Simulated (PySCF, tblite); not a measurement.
# C5H9BO2: geometry, infrared bands and NMR shifts

Aim: predict the infrared bands and NMR shifts of C5H9BO2 (`C[C@@H]1C/C1=C/B(O)O`).

Programs: tblite 0.8.0 and PySCF 2.14.0, with density-fitted response routines of our own. Each step states its level of theory. These are calculated values for one molecule in the gas phase, unless marked as measured. Atoms are numbered from 0 throughout.

## (1) Starting geometry

17 atoms, charge 0, multiplicity 1; geometry from: force field or distance geometry start.

Bonds of the start (Å): C0–C1 1.50, C1–C2 1.52, C2–C3 1.49, C3–C4 1.34, C4–B5 1.57, B5–O6 1.45, B5–O7 1.49, C3–C1 1.47, C0–H8 1.13, C0–H9 1.11, C0–H10 1.08, C1–H11 1.11, C2–H12 1.11, C2–H13 1.11, C4–H14 1.09, O6–H15 1.00, O7–H16 0.97.

## (2) Relaxing the molecule with GFN2-xTB

Job settings and geometry (Å):

```
{"job": {"kind": "relax", "xc": "GFN2-xTB", "basis": "xTB"}, "charge": 0, "multiplicity": 1}
C     -1.938400    -0.612100    -1.166000
C     -1.153000    -0.820500     0.089600
C     -1.606900     0.125400     1.194400
C     -0.233100     0.194100     0.615000
C      0.932700     0.850000     0.722800
B      2.142200     0.459200    -0.193700
O      2.346900    -0.946700    -0.507600
O      3.377500     1.258700     0.018600
H     -2.760700    -1.385600    -1.115700
H     -2.482100     0.359200    -1.170500
H     -1.406600    -0.778700    -2.095700
H     -0.975900    -1.884800     0.357600
H     -2.314400     0.938000     0.928900
H     -1.732700    -0.310400     2.209900
H      1.038700     1.679700     1.426100
H      3.318400    -1.087600    -0.685300
H      3.440400     1.974000    -0.638300
```

On the command line:

```bash
OMP_NUM_THREADS=1 python probes_run.py task.json out
```

This one command runs all jobs of the session in turn.

The log of the run:

```text
step      E/eV     max force
  0    -670.35681    3.492
  1    -670.82855    2.139
  2    -671.03326    1.872
  3    -671.10861    0.887
  4    -671.14563    0.546
  5    -671.17810    0.651
  6    -671.20731    0.770
  7    -671.25154    0.762
  8    -671.29054    0.680
  9    -671.34315    0.662
 10    -671.37904    0.681
 11    -671.43147    0.853
 12    -671.46518    1.332
 13    -671.50395    0.703
 14    -671.53105    0.322
 15    -671.54954    0.225
 16    -671.55967    0.443
 17    -671.56916    0.243
 18    -671.57518    0.210
 19    -671.57899    0.195
 20    -671.58350    0.166
 21    -671.58789    0.169
 22    -671.59196    0.148
 23    -671.59559    0.140
 24    -671.59900    0.176
 25    -671.60240    0.154
 26    -671.60527    0.160
 27    -671.60748    0.124
 28    -671.60918    0.125
 29    -671.61115    0.116
 30    -671.61374    0.156
 31    -671.61667    0.185
 32    -671.61931    0.146
 33    -671.62173    0.112
 34    -671.62455    0.119
 35    -671.62823    0.153
 36    -671.63245    0.188
 37    -671.63692    0.183
 38    -671.64194    0.201
 39    -671.64733    0.182
 40    -671.65182    0.122
 41    -671.65452    0.098
 42    -671.65612    0.097
 43    -671.65763    0.116
 44    -671.65944    0.119
 45    -671.66132    0.083
 46    -671.66291    0.096
 47    -671.66410    0.100
 48    -671.66498    0.088
 49    -671.66576    0.062
 50    -671.66641    0.052
 51    -671.66689    0.052
 52    -671.66738    0.075
 53    -671.66784    0.068
 54    -671.66821    0.051
 55    -671.66852    0.048
 56    -671.66892    0.054
 57    -671.66940    0.066
 58    -671.66986    0.058
 59    -671.67027    0.050
 60    -671.67070    0.065
 61    -671.67123    0.061
 62    -671.67173    0.040
 63    -671.67207    0.035
 64    -671.67228    0.037
 65    -671.67249    0.040
 66    -671.67272    0.031
 67    -671.67293    0.035
 68    -671.67309    0.027
 69    -671.67324    0.030
 70    -671.67345    0.033
 71    -671.67371    0.041
 72    -671.67398    0.042
 73    -671.67419    0.037
 74    -671.67437    0.037
 75    -671.67455    0.035
 76    -671.67474    0.036
 77    -671.67494    0.035
 78    -671.67515    0.033
 79    -671.67540    0.035
 80    -671.67568    0.045
 81    -671.67595    0.048
 82    -671.67621    0.044
 83    -671.67650    0.041
 84    -671.67689    0.055
 85    -671.67739    0.061
 86    -671.67792    0.065
 87    -671.67836    0.071
 88    -671.67879    0.055
 89    -671.67922    0.047
 90    -671.67967    0.040
 91    -671.68005    0.053
 92    -671.68039    0.045
 93    -671.68070    0.045
 94    -671.68103    0.036
 95    -671.68126    0.030
 96    -671.68144    0.041
 97    -671.68159    0.026
 98    -671.68176    0.042
 99    -671.68206    0.043
100    -671.68222    0.046
101    -671.68240    0.027
102    -671.68258    0.031
103    -671.68278    0.039
104    -671.68293    0.030
105    -671.68304    0.041
106    -671.68314    0.031
107    -671.68333    0.034
108    -671.68362    0.041
109    -671.68389    0.059
110    -671.68408    0.038
111    -671.68422    0.036
112    -671.68437    0.034
113    -671.68458    0.036
114    -671.68484    0.039
115    -671.68505    0.031
116    -671.68517    0.027
117    -671.68527    0.030
118    -671.68539    0.035
119    -671.68557    0.030
120    -671.68575    0.033
121    -671.68590    0.030
122    -671.68602    0.023
123    -671.68611    0.029
124    -671.68614    0.008
```

Step by step: (not every step is listed)

| step | energy from step 0 (eV) | largest force (eV/Å) |
| --- | --- | --- |
| 0 | 0.0000 | 3.4925 |
| 1 | -0.4717 | 2.1387 |
| 2 | -0.6765 | 1.8724 |
| 3 | -0.7518 | 0.8868 |
| 4 | -0.7888 | 0.5455 |
| 5 | -0.8213 | 0.6512 |
| 6 | -0.8505 | 0.7700 |
| 7 | -0.8947 | 0.7617 |
| 8 | -0.9337 | 0.6796 |
| 19 | -1.2222 | 0.1952 |
| 30 | -1.2569 | 0.1563 |
| 41 | -1.2977 | 0.0977 |
| 52 | -1.3106 | 0.0750 |
| 63 | -1.3153 | 0.0348 |
| 74 | -1.3176 | 0.0371 |
| 85 | -1.3206 | 0.0609 |
| 96 | -1.3246 | 0.0415 |
| 107 | -1.3265 | 0.0344 |
| 118 | -1.3286 | 0.0354 |
| 119 | -1.3288 | 0.0302 |
| 120 | -1.3289 | 0.0333 |
| 121 | -1.3291 | 0.0300 |
| 122 | -1.3292 | 0.0229 |
| 123 | -1.3293 | 0.0291 |
| 124 | -1.3293 | 0.0078 |

Distances of close pairs at the start and the end, largest changes first:

```csv
bond,before (Å),after (Å),change (Å)
B5–O7,1.487,1.368,-0.119
B5–O6,1.455,1.351,-0.104
C0–H8,1.130,1.089,-0.041
O6–H15,0.998,0.958,-0.040
C2–H13,1.112,1.081,-0.031
C2–H12,1.110,1.082,-0.028
C1–H11,1.112,1.084,-0.027
C2–C3,1.493,1.467,-0.026
```

The next job starts from the end point, and lists it.

## (3) Vibrational analysis with GFN2-xTB

Job settings and geometry (Å):

```
{"job": {"kind": "ir", "xc": "GFN2-xTB", "basis": "xTB"}, "charge": 0, "multiplicity": 1}
C     -1.673218    -0.796744    -1.137983
C     -1.159566    -0.797071     0.281713
C     -1.655267     0.239088     1.277701
C     -0.289588     0.283853     0.743903
C      0.880049     0.888019     0.680887
B      2.078020     0.401641    -0.208903
O      1.936175    -0.681356    -1.004180
O      3.288283     1.038513    -0.216613
H     -2.587607    -1.383328    -1.217075
H     -1.879546     0.219422    -1.466149
H     -0.923294    -1.225089    -1.799344
H     -0.959413    -1.789352     0.670787
H     -2.363145     0.981614     0.935217
H     -1.806821    -0.056804     2.306461
H      1.017187     1.778523     1.291081
H      2.728868    -0.891302    -1.499544
H      3.361886     1.802402     0.352133
```

The log of the run:

```text
mode    cm-1     km/mol
  1      36.6      2.18
  2      79.1      0.71
  3     121.6      0.32
  4     161.7      0.16
  5     183.3      0.58
  6     296.8      0.99
  7     346.5     11.46
  8     362.9      0.59
  9     434.5      1.37
 10     499.9     13.84
 11     535.8     61.04
 12     553.2     14.52
 13     622.1    297.48
 14     763.5      5.58
 15     801.5     24.68
 16     838.9      4.62
 17     859.6      1.03
 18     907.5      6.00
 19     955.5     31.74
 20     956.2    123.78
 21     960.0    112.60
 22    1030.2      4.48
 23    1044.7      0.19
 24    1068.1     14.40
 25    1114.8     31.28
 26    1144.8      8.89
 27    1184.9      4.73
 28    1205.8    438.97
 29    1288.3    257.88
 30    1297.1    173.47
 31    1359.2     48.68
 32    1404.5      1.29
 33    1432.2      2.97
 34    1488.8      1.74
 35    1495.1      2.39
 36    1855.8    129.55
 37    2975.4     96.04
 38    3010.8     46.02
 39    3022.8     13.67
 40    3035.1     31.35
 41    3039.1     33.91
 42    3063.5     36.94
 43    3067.8     39.79
 44    3613.7     17.70
 45    3658.8     12.79
```

Hardware: 1 thread of Arm Neoverse N1, shared host.

Which atoms move in the most intense modes:

```
cm⁻¹  km/mol                                 atoms
 622   297.5            H15 62 %, B5 18 %, O6 11 %
 956   123.8           H16 41 %, H15 24 %, O7 10 %
 960   112.6           H15 33 %, H16 29 %, O6 20 %
1206   439.0            B5 48 %, H14 21 %, O7 14 %
1288   257.9  B5 34 %, H14 15 %, H11 12 %, C4 12 %
1297   173.5            B5 48 %, H14 22 %, O6 11 %
1856   129.6                      C3 64 %, C4 28 %
2975    96.0                              H14 93 %
```

## (4) Nuclear shieldings: PBE0/pcSseg-1

The job, as its differences from that of step 3:

```diff
@@ -1,2 +1,2 @@
-{"job": {"kind": "ir", "xc": "GFN2-xTB", "basis": "xTB"}, "charge": 0, "multiplicity": 1}
+{"job": {"kind": "nmr", "xc": "PBE0", "basis": "pcSseg-1"}, "charge": 0, "multiplicity": 1}
 C     -1.673218    -0.796744    -1.137983
```

With the program's defaults for keys left out, this is: GIAO PBE0/pcSseg-1 NMR shielding, non-relativistic, gas phase.

The log of the run:

```text
coarse grid: 14272 points
cycle   1  E = -370.6178819407  dE =  1.250e+00  |g| = 8.921e-01  |ddm| = 3.702e+00
cycle   2  E = -370.5173112879  dE =  1.006e-01  |g| = 1.185e+00  |ddm| = 1.510e+00
cycle   3  E = -370.7688428829  dE = -2.515e-01  |g| = 9.211e-02  |ddm| = 9.202e-01
cycle   4  E = -370.7705427643  dE = -1.700e-03  |g| = 3.140e-02  |ddm| = 1.085e-01
cycle   5  E = -370.7707812440  dE = -2.385e-04  |g| = 6.228e-03  |ddm| = 3.578e-02
cycle   6  E = -370.7707883543  dE = -7.110e-06  |g| = 2.913e-03  |ddm| = 8.504e-03
final grid: 138016 points
cycle   7  E = -370.8353025346  dE = -4.507e-05  |g| = 9.344e-03  |ddm| = 3.511e-02
cycle   8  E = -370.8352893695  dE =  1.317e-05  |g| = 1.255e-02  |ddm| = 1.716e-02
cycle   9  E = -370.8353215473  dE = -3.218e-05  |g| = 1.165e-03  |ddm| = 9.733e-03
cycle  10  E = -370.8353218451  dE = -2.978e-07  |g| = 2.523e-04  |ddm| = 1.113e-03
cycle  11  E = -370.8353218553  dE = -1.021e-08  |g| = 1.611e-04  |ddm| = 3.835e-04
cycle  12  E = -370.8353218614  dE = -6.046e-09  |g| = 1.880e-05  |ddm| = 1.287e-04
cycle  13  E = -370.8353218614  dE = -7.162e-11  |g| = 6.222e-06  |ddm| = 2.349e-05
converged SCF energy = -370.8353218614

GIAO shielding tensors (ppm)
atom      isotropic    diamagn.    paramagn.     s11        s22        s33       span
  0 C      166.834     246.158     -79.324    153.223    159.228    188.052     34.829
  1 C      171.246     251.508     -80.262    143.047    157.873    212.818     69.771
  2 C      174.706     257.680     -82.974    147.048    162.686    214.384     67.335
  3 C       20.602     258.483    -237.881    -84.262    -45.360    191.428    275.690
  4 C       71.304     261.252    -189.949    -23.598     72.351    165.158    188.756
  5 B       75.467     195.699    -120.232     64.197     69.850     92.355     28.157
  6 O      227.854     389.453    -161.599    138.264    263.404    281.895    143.630
  7 O      214.693     385.308    -170.615    112.356    261.948    269.776    157.420
  8 H       30.131      28.063       2.067     25.590     27.505     37.297     11.706
  9 H       31.511      30.677       0.834     28.000     29.280     37.252      9.252
 10 H       29.638      30.374      -0.737     24.113     29.027     35.773     11.661
 11 H       30.079      31.695      -1.616     25.037     26.980     38.219     13.183
 12 H       31.120      32.187      -1.067     26.199     28.374     38.788     12.589
 13 H       30.504      31.691      -1.187     25.536     26.529     39.446     13.910
 14 H       25.851      32.726      -6.875     23.450     24.922     29.182      5.732
 15 H       27.806      29.946      -2.140     21.519     24.023     37.876     16.357
 16 H       27.756      31.538      -3.782     21.731     24.502     37.036     15.305
```

Run time: 54 s. Hardware: 1 thread of Arm Neoverse N1, shared host; peak memory 0.82 GiB.

The references, computed at this level on geometries of the same kind, shield at (ppm): 1H TMS 31.72, 13C TMS 186.9, 17O H2O 336.1, 11B BF3·OEt2 100.1. Their shielding less the atom's gives the shift. The references are single molecules in the gas phase, so shifts against H2O, NH3, PH3, H3PO4 or CFCl3 are not on the usual liquid scales and can be off by tens of ppm. Atoms listed in one row are averaged.

```csv
atoms,environment,σ (ppm),δ (ppm),δ scaled to CDCl3
C3,fully substituted alkene carbon,20.6,166.3,160.4
C4,alkene CH,71.3,115.6,110.9
C0,methyl carbon,166.8,20.1,17.7
C1,three-membered-ring carbon,171.2,15.7,13.4
C2,three-membered-ring carbon,174.7,12.2,10.0
H14,hydrogen on an alkene CH,25.85,5.87,5.64
"H15, H16",hydrogen on an oxygen bonded to B,27.78,3.94,–
H11,hydrogen on a three-membered-ring carbon,30.08,1.64,1.65
"H8, H9, H10",hydrogen on a methyl carbon,30.43,1.29,1.32
H13,hydrogen on a three-membered-ring carbon,30.50,1.21,1.25
H12,hydrogen on a three-membered-ring carbon,31.12,0.60,0.67
B5,"boron bonded to C, 2 O",75.5,24.6,–
"O6, O7","oxygen bonded to B, H",221.3,114.8,–
```

The scaled column applies a straight-line fit of computed shieldings to shifts measured in CDCl3 (root-mean-square error 0.16 ppm for H, 1.9 ppm for C).

The run also stored atomic charges by several schemes (e):

```csv
atoms,Mulliken,IAO,Hirshfeld,ESP fit
C0,-0.19,-0.41,-0.11,-0.45
C1,-0.29,-0.13,-0.03,0.15
C2,-0.14,-0.32,-0.10,-0.53
C3,-0.13,0.06,0.02,0.33
C4,-0.35,-0.35,-0.15,-0.71
B5,0.60,0.49,0.23,0.81
"O6, O7",-0.41,-0.56,-0.26,-0.75
```

Mayer bond orders: C0–C1 1.03, C1–C2 0.94, C2–C3 0.94, C3–C4 1.97, C4–B5 0.93, B5–O6 1.23, B5–O7 1.18, C3–C1 0.93.

Ring of atoms C1, C2, C3: NICS(0) -28.7, NICS(1) -7.8, NICS(1)zz -18.3 ppm (means of both faces).

In rings of three or four atoms NICS is ruled by the nearby σ bonds, so it says little on aromaticity.

Orbitals, density, ELF and potential are computed afterwards from the orbital file.

Frontier orbitals at PBE0/pcSseg-1, with the share of their density that lies nearest to each atom:

```
orbital  energy (eV)                    lies on
   HOMO        -7.44           C4 41 %; C3 33 %
   LUMO        -0.47  C3 31 %; C4 19 %; B5 16 %
```

ELF in a plane through or near 9 of the atoms.

Ten even steps from ' ' (0.00) to '@' (1.00):
```
                                                        
                                                        
                                                        
                  ..----                                
                ..##@@@@..      ......                  
                --@@@@@@++  ..====++++--..              
        --##++    %%@@@@++::++##**++%%**::              
        **@@@@::  --**--++%%==%%==::##**::              
        ++%%@@++::++%%--++##::====****--..              
      ..==##==##++--@@%%**##****==++==..                
      --##@@==%%::++..==  ..==++##%%++....              
      --##%%%%==::==**--      ::%%##++**%%%%::          
      ..==++--  --##%%##::    ::++::--@@@@@@##          
              ::++**%%%%++  ::@@@@%%##@@@@@@##          
              **##**++**--  ++@@@@@@==##@@@@--          
              --==::....    ==@@@@%%..  ..              
                              ==**--                    
                                                        
                                                        
                                                        
```
The map spans 12.6 Å across and 9.4 Å up, centred on the molecule. Atoms in the plane (x, y in Å): C0 (1.8, -1.2), C3 (0.2, 0.8), C4 (-1.1, 0.9), B5 (-2.1, -0.2), O7 (-3.5, 0.0), H8 (2.8, -1.4), H10 (1.2, -2.0), H14 (-1.4, 1.9), H16 (-3.7, 0.9).

log10 of the density (e/Å³) in the same plane.

Ten even steps from ' ' (-4.0) to '@' (0.9):
```
                                                        
                                                        
                ....::::......::::::::::..              
              ..::----==--::::----==----::..            
              ::--==++++========++++++==--::..          
        ::::----==**####**++++**######**++--..          
      ::====++==++**%%%%########%%%%%%##++--::          
    ..==++####****##%%@@%%%%%%%%%%%%%%##++--::          
    ::==**%%%%######%%@@%%%%@@%%%%%%##**++--::          
    ::++**%%@@@@%%%%%%%%%%%%%%%%######**==--::          
    ::++**%%@@@@%%@@####******##%%%%##**++==--..        
    ::==**##%%####%%%%##++++++**%%%%%%##**++--::        
    ..--++++****##%%%%##**==++**%%@@@@%%%%**==::..      
      ..----==++##%%%%##**==++##%%%%%%%%##**==::..      
        ..::--++**####**++==++##%%####****++--::        
            ::==++++++==----==++**++++====--::..        
            ..::------::::::--======----::....          
                ......      ..::::::::....              
                                                        
                                                        
```
The map spans 12.6 Å across and 9.4 Å up, centred on the molecule. Atoms in the plane (x, y in Å): C0 (1.8, -1.2), C3 (0.2, 0.8), C4 (-1.1, 0.9), B5 (-2.1, -0.2), O7 (-3.5, 0.0), H8 (2.8, -1.4), H10 (1.2, -2.0), H14 (-1.4, 1.9), H16 (-3.7, 0.9).

On the surface of density 0.002 e/bohr³ the electrostatic potential runs from -1.32 V near O6 to 2.22 V near H16.

## (5) What came out

```
                                                               quantity                                   value
                              strongest single infrared mode (GFN2-xTB)                   1206 cm⁻¹, 439 km/mol
                                           zero-point energy (GFN2-xTB)                           84.6 kcal/mol
                                 13C shifts against TMS (PBE0/pcSseg-1)      166.3, 115.6, 20.1, 15.7, 12.2 ppm
 1H shifts against TMS (PBE0/pcSseg-1, means over atoms taken as alike)  5.87, 3.94, 1.64, 1.29, 1.21, 0.60 ppm
                            11B shifts against BF3·OEt2 (PBE0/pcSseg-1)                                24.6 ppm
17O shifts against H2O (PBE0/pcSseg-1, means over atoms taken as alike)                               114.8 ppm
                                  surface potential, least and greatest                      -1.32 V and 2.22 V
```

**Reading.** Relaxing lowered the energy by 1.329 eV in 124 steps; the close pair that moved most is B5–O7, from 1.487 to 1.368 Å. No mode is imaginary among the 45: a minimum at this level. The strongest single mode, at 1206 cm⁻¹, is carried by B5, H14, O7. GFN2-xTB is a fitted tight-binding method: band positions and strengths are rough. Its intensities can rank the bands wrongly. The most deshielded hydrogen is H14 (hydrogen on an alkene CH), at 5.87 ppm: olefinic region. At PBE0/pcSseg-1: The largest span, 276 ppm, is at C3, where the paramagnetic term is -238 ppm. At PBE0/pcSseg-1, counted by nearest atom on the grid, the HOMO lies on C4 41 %; C3 33 %, the LUMO on C3 31 %; C4 19 %.
